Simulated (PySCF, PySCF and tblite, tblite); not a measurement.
# C8H11+: a path driven as rotation about a bond, and NMR exchange

Aim: the barrier and rate of rotation about a bond in C8H11+ (`C#CC([CH+]C)=C(C)C`), and what it does to NMR lines.

Computed with tblite 0.8.0 (tight binding) and PySCF 2.14.0 (DFT, with response routines of our own); each step states its level. Atoms count from 0 throughout.

## 1. The molecule as given

19 atoms, charge 1, multiplicity 1; geometry from: force field or distance geometry start.

Bonds of the start (Å): C0–C1 1.19, C0–H8 1.06, C1–C2 1.45, C2–C3 1.45, C2–C5 1.34, C3–C4 1.49, C3–H9 1.10, C4–H10 1.09, C4–H11 1.09, C4–H12 1.09, C5–C6 1.52, C5–C7 1.51, C6–H13 1.10, C6–H14 1.10, C6–H15 1.08, C7–H16 1.09, C7–H17 1.10, C7–H18 1.09.

## 2. GFN2-xTB relaxation, start minimum

What the job is given:

```
{"job": {"xc": "GFN2-xTB", "basis": "xTB", "kind": "relax"}, "charge": 1, "multiplicity": 1}
C     -1.059000     2.332800    -1.242000
C     -0.693100     1.340400    -0.703300
C     -0.241500     0.135500    -0.035600
C     -1.289300    -0.769500     0.390900
C     -2.705200    -0.682700    -0.055300
C      1.064900    -0.082900     0.168600
C      2.159800     0.895100    -0.231500
C      1.651500    -1.319000     0.818400
H     -1.398800     3.218600    -1.725000
H     -1.070300    -1.533700     1.147200
H     -3.248000    -1.593200     0.213200
H     -3.214800     0.162700     0.411200
H     -2.771500    -0.580100    -1.140600
H      2.772500     1.146300     0.643800
H      1.786300     1.841100    -0.640900
H      2.808700     0.437600    -0.968400
H      2.024300    -1.083300     1.817300
H      0.934700    -2.154400     0.904300
H      2.479100    -1.702000     0.220400
```

Started as:

```sh
$ OMP_NUM_THREADS=1 python ens_run.py task.json out
```

The driver reads the study from task.json and runs its stages one after another.

What it wrote:

```text
step      E/eV     max force
  0    -603.56718    4.262
  1    -603.67289    5.083
  2    -603.73806    3.766
  3    -603.83821    0.393
  4    -603.85348    0.325
  5    -603.88542    0.278
  6    -603.89239    0.237
  7    -603.90028    0.204
  8    -603.90638    0.196
  9    -603.91176    0.169
 10    -603.91542    0.133
 11    -603.91896    0.123
 12    -603.92234    0.147
 13    -603.92533    0.126
 14    -603.92777    0.103
 15    -603.93018    0.125
 16    -603.93300    0.179
 17    -603.93582    0.181
 18    -603.93792    0.118
 19    -603.93953    0.121
 20    -603.94141    0.122
 21    -603.94406    0.178
 22    -603.94738    0.185
 23    -603.95061    0.139
 24    -603.95315    0.127
 25    -603.95519    0.105
 26    -603.95716    0.118
 27    -603.95879    0.091
 28    -603.96001    0.084
 29    -603.96124    0.109
 30    -603.96282    0.121
 31    -603.96459    0.123
 32    -603.96606    0.073
 33    -603.96707    0.072
 34    -603.96792    0.077
 35    -603.96881    0.074
 36    -603.96960    0.068
 37    -603.97022    0.059
 38    -603.97077    0.061
 39    -603.97132    0.061
 40    -603.97181    0.055
 41    -603.97222    0.050
 42    -603.97264    0.060
 43    -603.97326    0.073
 44    -603.97419    0.098
 45    -603.97540    0.096
 46    -603.97663    0.102
 47    -603.97785    0.098
 48    -603.97914    0.091
 49    -603.98038    0.096
 50    -603.98148    0.096
 51    -603.98264    0.092
 52    -603.98398    0.112
 53    -603.98515    0.088
 54    -603.98624    0.083
 55    -603.98700    0.079
 56    -603.98754    0.065
 57    -603.98813    0.064
 58    -603.98873    0.046
 59    -603.98932    0.053
 60    -603.98992    0.066
 61    -603.99076    0.077
 62    -603.99163    0.059
 63    -603.99252    0.063
 64    -603.99344    0.071
 65    -603.99451    0.069
 66    -603.99564    0.224
 67    -603.99628    0.343
 68    -603.99753    0.074
 69    -603.99818    0.170
 70    -603.99893    0.143
 71    -603.99949    0.047
 72    -604.00014    0.079
 73    -604.00037    0.077
 74    -604.00083    0.040
 75    -604.00115    0.049
 76    -604.00143    0.041
 77    -604.00163    0.029
 78    -604.00181    0.027
 79    -604.00193    0.029
 80    -604.00201    0.022
 81    -604.00206    0.016
 82    -604.00211    0.016
 83    -604.00218    0.024
 84    -604.00224    0.021
 85    -604.00230    0.020
 86    -604.00237    0.019
 87    -604.00245    0.030
 88    -604.00257    0.040
 89    -604.00269    0.032
 90    -604.00280    0.029
 91    -604.00292    0.027
 92    -604.00310    0.051
 93    -604.00339    0.079
 94    -604.00379    0.081
 95    -604.00415    0.048
 96    -604.00441    0.040
 97    -604.00464    0.046
 98    -604.00491    0.063
 99    -604.00522    0.058
100    -604.00558    0.062
101    -604.00607    0.078
102    -604.00681    0.110
103    -604.00682    0.168
104    -604.00862    0.137
105    -604.00963    0.098
106    -604.01118    0.160
107    -604.01260    0.131
108    -604.01385    0.107
109    -604.01536    0.337
110    -604.01739    0.068
111    -604.01816    0.066
112    -604.01878    0.152
113    -604.01933    0.081
114    -604.02002    0.045
115    -604.02065    0.060
116    -604.02105    0.058
117    -604.02132    0.039
118    -604.02172    0.054
119    -604.02205    0.050
120    -604.02235    0.057
121    -604.02261    0.050
122    -604.02282    0.043
123    -604.02298    0.029
124    -604.02314    0.031
125    -604.02329    0.026
126    -604.02339    0.026
127    -604.02348    0.030
128    -604.02358    0.028
129    -604.02374    0.033
130    -604.02384    0.029
131    -604.02394    0.033
132    -604.02406    0.023
133    -604.02415    0.052
134    -604.02432    0.028
135    -604.02454    0.031
136    -604.02473    0.032
137    -604.02483    0.032
138    -604.02502    0.040
139    -604.02527    0.044
140    -604.02561    0.038
141    -604.02592    0.039
142    -604.02621    0.045
143    -604.02661    0.073
144    -604.02725    0.086
145    -604.02803    0.074
146    -604.02871    0.045
147    -604.02909    0.068
148    -604.02942    0.048
149    -604.02962    0.029
150    -604.03002    0.040
151    -604.03019    0.041
152    -604.03047    0.043
153    -604.03067    0.032
154    -604.03088    0.033
155    -604.03102    0.037
156    -604.03116    0.035
157    -604.03131    0.032
158    -604.03144    0.042
159    -604.03154    0.022
160    -604.03162    0.025
161    -604.03171    0.018
162    -604.03180    0.020
163    -604.03189    0.021
164    -604.03195    0.022
165    -604.03201    0.018
166    -604.03206    0.014
167    -604.03211    0.016
168    -604.03217    0.019
169    -604.03222    0.019
170    -604.03225    0.020
171    -604.03228    0.010
172    -604.03229    0.008
173    -604.03231    0.011
174    -604.03232    0.010
175    -604.03234    0.009
176    -604.03235    0.008
177    -604.03235    0.005
178    -604.03236    0.003
179    -604.03236    0.005
180    -604.03236    0.005
181    -604.03237    0.005
182    -604.03237    0.003
183    -604.03237    0.003
184    -604.03238    0.004
185    -604.03238    0.005
186    -604.03239    0.006
187    -604.03239    0.007
188    -604.03239    0.005
189    -604.03240    0.005
190    -604.03240    0.005
191    -604.03241    0.005
192    -604.03241    0.005
193    -604.03242    0.004
194    -604.03242    0.004
195    -604.03242    0.012
196    -604.03242    0.009
197    -604.03243    0.002
```

Hardware: 1 thread of Arm Neoverse V1, shared host.

Gain 0.465 eV; displacement 0.51 Å root mean square.

## 3. Relaxed scan, rotation

What the job is given:

```
{"job": {"xc": "GFN2-xTB", "basis": "xTB", "coordinate": [["t", [1, 2, 3, 4], 0.25], ["t", [1, 2, 3, 9], 0.25], ["t", [5, 2, 3, 4], 0.25], ["t", [5, 2, 3, 9], 0.25]], "kind": "drive"}, "charge": 1, "multiplicity": 1}
C     -0.894935     2.164120    -1.536114
C     -0.607575     1.205846    -0.873295
C     -0.265471     0.061553    -0.093811
C     -1.273530    -0.781977     0.325717
C     -2.686545    -0.588800     0.040094
C      1.100736    -0.128090     0.218783
C      2.060658     0.887493    -0.221321
C      1.629459    -1.272468     0.961672
H     -1.151911     3.002195    -2.115627
H     -1.024747    -1.648570     0.923736
H     -3.070883    -1.465643    -0.490588
H     -3.252751    -0.572141     0.975982
H     -2.885300     0.310223    -0.536831
H      3.053173     0.733100     0.192798
H      1.700893     1.893120     0.007533
H      2.129593     0.865796    -1.314288
H      1.943078    -0.925333     1.952312
H      0.941158    -2.101026     1.089323
H      2.545097    -1.630148     0.486463
```

What it wrote:

```text
point  coordinate     E/eV
  0     13.700     -603.98898
  1     28.000     -603.87237
  2     42.400     -603.67976
  3     56.900     -603.41749
  4     72.000     -603.11822
  5     89.600     -603.30282
  6    104.300     -603.29883
  7    118.900     -603.25822
  8    133.800     -603.17934
  9    149.400     -603.15111
 10    164.300     -603.15898
 11    180.500     -603.16526
```

Hardware: 1 thread of Arm Neoverse V1, shared host.

The highest point is number 4, 20.1 kcal/mol above the first.

## 4. Nudged elastic band, leg 1

Changed since step 3:

```diff
@@ -1,2 +1,2 @@
-{"job": {"xc": "GFN2-xTB", "basis": "xTB", "coordinate": [["t", [1, 2, 3, 4], 0.25], ["t", [1, 2, 3, 9], 0.25], ["t", [5, 2, 3, 4], 0.25], ["t", [5, 2, 3, 9], 0.25]], "kind": "drive"}, "charge": 1, "multiplicity": 1}
+{"job": {"xc": "GFN2-xTB", "basis": "xTB", "kind": "neb"}, "charge": 1, "multiplicity": 1}
 C     -0.894935     2.164120    -1.536114
```

What it wrote:

```text
image   E - E0 / eV
  0       0.0000
  1       0.0498
  2       0.1840
  3       0.4300
  4       1.0756
  5       0.7381
  6       0.6948
```

Hardware: 1 thread of Arm Neoverse V1, shared host.

The run did not converge, so its numbers are no properties of the molecule.

## 5. Saddle search, leg 1

What the job is given:

```
{"job": {"xc": "GFN2-xTB", "basis": "xTB", "kind": "saddle"}, "charge": 1, "multiplicity": 1}
C     -1.018129     2.505966    -1.103736
C     -0.673776     1.503335    -0.536634
C     -0.258017     0.360150     0.200750
C     -1.398300    -0.352016     0.666460
C     -2.339985    -0.997650    -0.219037
C      1.056325    -0.017411     0.255463
C      2.111782     0.801545    -0.377574
C      1.432011    -1.312025     0.862832
H     -1.277738     3.408423    -1.577060
H     -1.639333    -0.344689     1.726870
H     -2.247766    -2.071627     0.000389
H     -3.384353    -0.774666     0.023762
H     -2.140820    -0.829183    -1.275204
H      3.092952     0.358162    -0.232908
H      2.103889     1.818340     0.015430
H      1.930744     0.891876    -1.450786
H      2.299705    -1.174982     1.509153
H      0.611599    -1.756313     1.424302
H      1.739210    -2.017235     0.087528
```

What it wrote:

```text
step      E/eV     max force
  0    -603.11822   0.5648
  1    -603.13748   0.4809
  2    -603.12391   0.4227
  3    -603.09938   0.3925
  4    -603.07911   0.4656
  5    -603.06993   0.5482
  6    -603.07096   0.3159
  7    -603.08573   0.2413
  8    -603.09863   0.1942
  9    -603.10014   0.3570
 10    -603.10239   0.0846
 11    -603.10548   0.0409
 12    -603.10791   0.1445
 13    -603.10682   0.0216
 14    -603.10849   0.0523
 15    -603.10754   0.0158
 16    -603.10846   0.0158
 17    -603.10943   0.0239
 18    -603.11039   0.0258
 19    -603.11125   0.0260
 20    -603.11212   0.0256
 21    -603.11323   0.0246
 22    -603.11466   0.0590
 23    -603.11381   0.0152
 24    -603.11473   0.0201
 25    -603.11548   0.0262
 26    -603.11605   0.0198
 27    -603.11681   0.0375
 28    -603.11736   0.0479
 29    -603.11771   0.0419
 30    -603.11715   0.1356
 31    -603.11788   0.0091
 32    -603.11791   0.0110
 33    -603.11792   0.0014
lowest wavenumbers (cm-1): -399.9 99.0 111.0 119.4 134.6 147.3
```

Point group C1; 1 imaginary mode, 400i cm⁻¹, carried by C3, C1, H9. Steps downhill from it reached both ends.

## 6. Shieldings, start: PBE0/pcSseg-1

What the job is given:

```
{"job": {"kind": "nmr", "xc": "PBE0", "basis": "pcSseg-1", "pop": false}, "charge": 1, "multiplicity": 1}
C     -0.894935     2.164120    -1.536114
C     -0.607575     1.205846    -0.873295
C     -0.265471     0.061553    -0.093811
C     -1.273530    -0.781977     0.325717
C     -2.686545    -0.588800     0.040094
C      1.100736    -0.128090     0.218783
C      2.060658     0.887493    -0.221321
C      1.629459    -1.272468     0.961672
H     -1.151911     3.002195    -2.115627
H     -1.024747    -1.648570     0.923736
H     -3.070883    -1.465643    -0.490588
H     -3.252751    -0.572141     0.975982
H     -2.885300     0.310223    -0.536831
H      3.053173     0.733100     0.192798
H      1.700893     1.893120     0.007533
H      2.129593     0.865796    -1.314288
H      1.943078    -0.925333     1.952312
H      0.941158    -2.101026     1.089323
H      2.545097    -1.630148     0.486463
```

What it wrote:

```text
coarse grid: 15512 points
cycle   1  E = -310.5778667539  dE =  1.299e+00  |g| = 4.776e-01  |ddm| = 4.094e+00
cycle   2  E = -310.5326425350  dE =  4.522e-02  |g| = 6.296e-01  |ddm| = 1.332e+00
cycle   3  E = -310.6276557942  dE = -9.501e-02  |g| = 1.742e-01  |ddm| = 8.099e-01
cycle   4  E = -310.6348209496  dE = -7.165e-03  |g| = 6.013e-02  |ddm| = 1.796e-01
cycle   5  E = -310.6356357775  dE = -8.148e-04  |g| = 1.603e-02  |ddm| = 5.230e-02
cycle   6  E = -310.6356964945  dE = -6.072e-05  |g| = 4.502e-03  |ddm| = 1.878e-02
cycle   7  E = -310.6357006803  dE = -4.186e-06  |g| = 2.086e-03  |ddm| = 5.419e-03
final grid: 148760 points
cycle   8  E = -310.6850495776  dE = -4.837e-05  |g| = 8.237e-03  |ddm| = 7.935e-02
cycle   9  E = -310.6850340499  dE =  1.553e-05  |g| = 1.117e-02  |ddm| = 1.820e-02
cycle  10  E = -310.6850650734  dE = -3.102e-05  |g| = 3.112e-03  |ddm| = 1.144e-02
cycle  11  E = -310.6850677089  dE = -2.635e-06  |g| = 2.319e-04  |ddm| = 2.751e-03
cycle  12  E = -310.6850677080  dE =  8.179e-10  |g| = 2.409e-04  |ddm| = 4.361e-04
cycle  13  E = -310.6850677225  dE = -1.447e-08  |g| = 4.999e-05  |ddm| = 2.150e-04
cycle  14  E = -310.6850677231  dE = -6.137e-10  |g| = 1.302e-05  |ddm| = 5.619e-05
converged SCF energy = -310.6850677231

GIAO shielding tensors (ppm)
atom      isotropic    diamagn.    paramagn.     s11        s22        s33       span
  0 C       75.497     260.613    -185.117     11.077     29.421    185.992    174.914
  1 C      112.193     250.675    -138.481     19.156     23.416    294.009    274.853
  2 C       47.201     260.635    -213.434    -42.306     45.493    138.417    180.723
  3 C      -28.919     257.133    -286.052   -167.069    -83.328    163.640    330.708
  4 C      152.968     249.371     -96.403    120.727    167.882    170.296     49.569
  5 C      -74.279     265.042    -339.322   -205.187   -175.617    157.966    363.152
  6 C      143.793     248.769    -104.976    117.851    149.093    164.434     46.583
  7 C      152.084     249.782     -97.698    119.647    163.960    172.645     52.998
  8 H       27.522      34.135      -6.614     23.458     24.351     34.756     11.298
  9 H       21.845      33.953     -12.108     15.753     21.130     28.652     12.899
 10 H       28.278      25.542       2.735     24.834     25.576     34.423      9.589
 11 H       28.302      25.619       2.683     24.772     25.671     34.465      9.693
 12 H       27.608      29.064      -1.455     22.589     28.708     31.528      8.938
 13 H       28.242      28.001       0.242     24.009     28.419     32.300      8.291
 14 H       27.783      28.705      -0.922     23.028     28.599     31.723      8.695
 15 H       28.056      27.885       0.171     23.661     27.581     32.927      9.266
 16 H       28.414      27.451       0.963     24.816     26.340     34.086      9.270
 17 H       28.157      31.150      -2.993     23.194     28.377     32.899      9.705
 18 H       28.124      27.424       0.700     23.931     27.491     32.950      9.019
```

Run time: 27 s. Hardware: 1 thread of Arm Neoverse V1, shared host; peak memory 0.86 GiB.

Key values: HOMO -11.91 eV, LUMO -8.21 eV.

## 7. Shieldings, saddle of leg 1: PBE0/pcSseg-1

What the job is given:

```
{"job": {"kind": "nmr", "xc": "PBE0", "basis": "pcSseg-1", "pop": false}, "charge": 1, "multiplicity": 1}
C     -1.264316     2.239977    -1.132309
C     -0.801172     1.248651    -0.615081
C     -0.146349     0.158199     0.041728
C     -1.420325    -0.243813     0.520530
C     -2.465317    -0.874151    -0.272723
C      1.162874    -0.072127     0.235410
C      2.209093     0.828747    -0.299617
C      1.596702    -1.319227     0.915253
H     -1.628098     3.096321    -1.626806
H     -1.651720    -0.073523     1.572455
H     -2.588542    -1.882042     0.146857
H     -3.438624    -0.398661    -0.136805
H     -2.220079    -0.959923    -1.328788
H      2.970287     0.257062    -0.827898
H      2.711070     1.329531     0.529713
H      1.795633     1.588918    -0.957334
H      2.430048    -1.103242     1.581636
H      0.787252    -1.783065     1.473871
H      1.961582    -2.037633     0.179908
```

What it wrote:

```text
coarse grid: 15512 points
cycle   1  E = -310.5307111442  dE =  1.361e+00  |g| = 4.686e-01  |ddm| = 4.017e+00
cycle   2  E = -310.4496897889  dE =  8.102e-02  |g| = 7.229e-01  |ddm| = 1.265e+00
cycle   3  E = -310.5793179591  dE = -1.296e-01  |g| = 1.816e-01  |ddm| = 7.870e-01
cycle   4  E = -310.5871780634  dE = -7.860e-03  |g| = 7.300e-02  |ddm| = 1.924e-01
cycle   5  E = -310.5883524939  dE = -1.174e-03  |g| = 2.855e-02  |ddm| = 7.622e-02
cycle   6  E = -310.5885483192  dE = -1.958e-04  |g| = 4.750e-03  |ddm| = 2.870e-02
cycle   7  E = -310.5885532665  dE = -4.947e-06  |g| = 2.172e-03  |ddm| = 6.805e-03
final grid: 148760 points
cycle   8  E = -310.6378635912  dE = -4.366e-05  |g| = 7.619e-03  |ddm| = 5.401e-02
cycle   9  E = -310.6378596230  dE =  3.968e-06  |g| = 8.618e-03  |ddm| = 1.565e-02
cycle  10  E = -310.6378781297  dE = -1.851e-05  |g| = 2.062e-03  |ddm| = 9.570e-03
cycle  11  E = -310.6378792159  dE = -1.086e-06  |g| = 2.143e-04  |ddm| = 2.039e-03
cycle  12  E = -310.6378792221  dE = -6.115e-09  |g| = 1.444e-04  |ddm| = 3.125e-04
cycle  13  E = -310.6378792271  dE = -5.048e-09  |g| = 6.028e-05  |ddm| = 1.981e-04
cycle  14  E = -310.6378792281  dE = -9.699e-10  |g| = 1.686e-05  |ddm| = 5.838e-05
converged SCF energy = -310.6378792281

GIAO shielding tensors (ppm)
atom      isotropic    diamagn.    paramagn.     s11        s22        s33       span
  0 C        3.204     258.694    -255.490    -79.221     28.856     59.976    139.197
  1 C      115.229     256.975    -141.746     -1.168     77.897    268.958    270.126
  2 C       51.887     258.252    -206.365      7.282     46.279    102.100     94.819
  3 C      -45.755     258.389    -304.144   -178.303   -109.251    150.290    328.593
  4 C      139.485     250.622    -111.137     98.244    152.426    167.784     69.540
  5 C       -4.382     263.337    -267.719   -131.923    -42.326    161.104    293.027
  6 C      158.403     247.389     -88.986    136.698    155.985    182.527     45.828
  7 C      156.901     248.762     -91.862    137.972    149.145    183.585     45.613
  8 H       23.693      33.399      -9.706     20.359     23.691     27.029      6.670
  9 H       21.779      30.759      -8.981     17.074     22.550     25.712      8.638
 10 H       28.469      26.633       1.836     24.806     25.977     34.623      9.817
 11 H       27.236      25.655       1.581     24.584     25.838     31.286      6.702
 12 H       27.897      29.116      -1.219     24.811     27.906     30.975      6.163
 13 H       28.919      27.596       1.323     25.058     27.148     34.553      9.495
 14 H       29.013      27.289       1.724     25.609     26.188     35.244      9.635
 15 H       28.722      30.072      -1.350     24.335     28.968     32.863      8.528
 16 H       28.996      27.881       1.115     24.927     27.390     34.673      9.746
 17 H       29.702      31.236      -1.534     25.388     29.525     34.192      8.804
 18 H       28.668      28.419       0.250     25.729     26.106     34.171      8.442
```

It took 27 s on 1 thread of Arm Neoverse V1, shared host; peak memory 0.87 GiB.

This run: HOMO -11.69 eV, LUMO -8.23 eV.

[end of part 1 of 2]
